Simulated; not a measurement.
**SnNH₇: search for a transition state**

Wanted: the transition state of a four-centre ligand exchange (form Sn1–N7, H2–H6 and break Sn1–H2, H6–N7). The guess is relaxed with those distances held, a saddle search follows, and vibrations and two downhill relaxations check it.

The runs use an electronic-structure code, Gaussian basis; PBE0-D4, def2-SVP first, then def2-TZVP.

128 further runs of the same task are left out: 128 set aside as unsound or not needed.

### Step 1. The system as given

The guess: 9 atoms, charge 0, spin multiplicity 1.

Atoms are counted from 1 here; the program's logs count them from 0.

Bond lengths: Sn1–H3 1.701 Å, Sn1–H4 1.707 Å, Sn1–H5 1.722 Å, Sn1–N7 2.453 Å, N7–H8 1.013 Å, N7–H9 1.012 Å. Angles: H3–Sn1–H4 116.7°, H3–Sn1–H5 104.5°, H3–Sn1–N7 112.4°, H4–Sn1–H5 103.4°, H4–Sn1–N7 119.2°, H5–Sn1–N7 96.7°, Sn1–N7–H8 118.3°, Sn1–N7–H9 117.5°, H8–N7–H9 106.0°.

Coordinates:

```csv
atom,x (Å),y (Å),z (Å)
Sn1,-0.98210,-0.51980,-0.12660
H2,0.93910,-1.07420,0.89510
H3,-0.79720,-1.81460,-1.21460
H4,-1.82670,-0.84950,1.31970
H5,-2.01350,0.58910,-0.94640
H6,1.29910,-0.20560,0.60950
N7,0.99720,0.92760,-0.05380
H8,0.93200,1.80410,0.44910
H9,1.45220,1.14290,-0.93200
```

Distances that are to change: Sn1–N7 2.45 Å, H2–H6 0.98 Å, Sn1–H2 2.25 Å, H6–N7 1.35 Å.

### Step 2. Relaxing the guess with the reacting distances held

File hold/in.yaml:

```yaml
crystal:
  periodic: [false, false, false]
  atoms:
    - {symbol: Sn, position_ang: [-0.982100, -0.519800, -0.126600]}
    - {symbol: H, position_ang: [0.939100, -1.074200, 0.895100]}
    - {symbol: H, position_ang: [-0.797200, -1.814600, -1.214600]}
    - {symbol: H, position_ang: [-1.826700, -0.849500, 1.319700]}
    - {symbol: H, position_ang: [-2.013500, 0.589100, -0.946400]}
    - {symbol: H, position_ang: [1.299100, -0.205600, 0.609500]}
    - {symbol: N, position_ang: [0.997200, 0.927600, -0.053800]}
    - {symbol: H, position_ang: [0.932000, 1.804100, 0.449100]}
    - {symbol: H, position_ang: [1.452200, 1.142900, -0.932000]}
basis:
  gaussian: {orbitals: def2-SVP}
hamiltonian: {xc: pbe0, dispersion: d4}
relax: {f_tol: 0.08, max_steps: 120, escape_saddle: false, constraints: [{distance: [0, 6]}, {distance: [1, 5]}, {distance: [0, 1]}, {distance: [5, 6]}]}
```

On the command line:

```
$ dft run in.yaml --threads 2 --pin off --events-out ev --progress --plain --max-ram 4352MiB
```

Further steps of the session: Force constants to start from; Saddle search in the small basis; Saddle search in triple zeta; Checking the order of the point; Relaxing after a step of 0.30 Å one way along the mode; Relaxing after a step of 0.30 Å the other way along the mode.

Q: Predict the outcome of this session. Wanted: imaginary mode; barrier from the start side; barrier from the end side; energy of the step; pairs that change; zero-point energy at the saddle.

As calculated:

```
                       quantity                                                     value
                 imaginary mode                                                1461i cm⁻¹
    barrier from the start side                                              182.5 kJ/mol
      barrier from the end side                                              135.0 kJ/mol
             energy of the step                                              +47.5 kJ/mol
              pairs that change  Sn1–N7 formed, H2–H6 formed, Sn1–H2 broken, H6–N7 broken
zero-point energy at the saddle                                                  1.588 eV
```

**Reading.** The point has a single imaginary mode (1461i cm⁻¹), as a transition state must. Going downhill both ways gives the intended start and end. At PBE0-D4/def2-TZVP the electronic barrier is 182.5 kJ/mol, about 74 kT at 298 K, and the step runs 47.5 kJ/mol uphill. With so stiff a mode tunnelling counts: Wigner's rough correction is a factor of 3.1 at 298 K. A step off the saddle overshot and began above it in energy, so the link to its end is likely but not proven. Lower complexes than these ends may exist.

Timing: 136 of the runs behind this (inputs of 2 to 9 atoms) needed 0.1 to 48 s of wall time each (median 1.1 s), on 2 threads (processor not recorded). Of these: PBE0-D4/def2-TZVP relaxation (4 runs, 2 to 7 atoms), 0.15 to 3.1 s each; PBE0-D4/def2-SVP (2 runs, 9 atoms), 6 to 37 s each; PBE0-D4/def2-TZVP vibrational analysis (7 runs, 2 to 9 atoms), 0.2 to 44 s each; PBE0-D4/def2-TZVP (2 runs, 9 atoms), 32 to 48 s each. This isn't a like-for-like benchmark. The program was a development build.
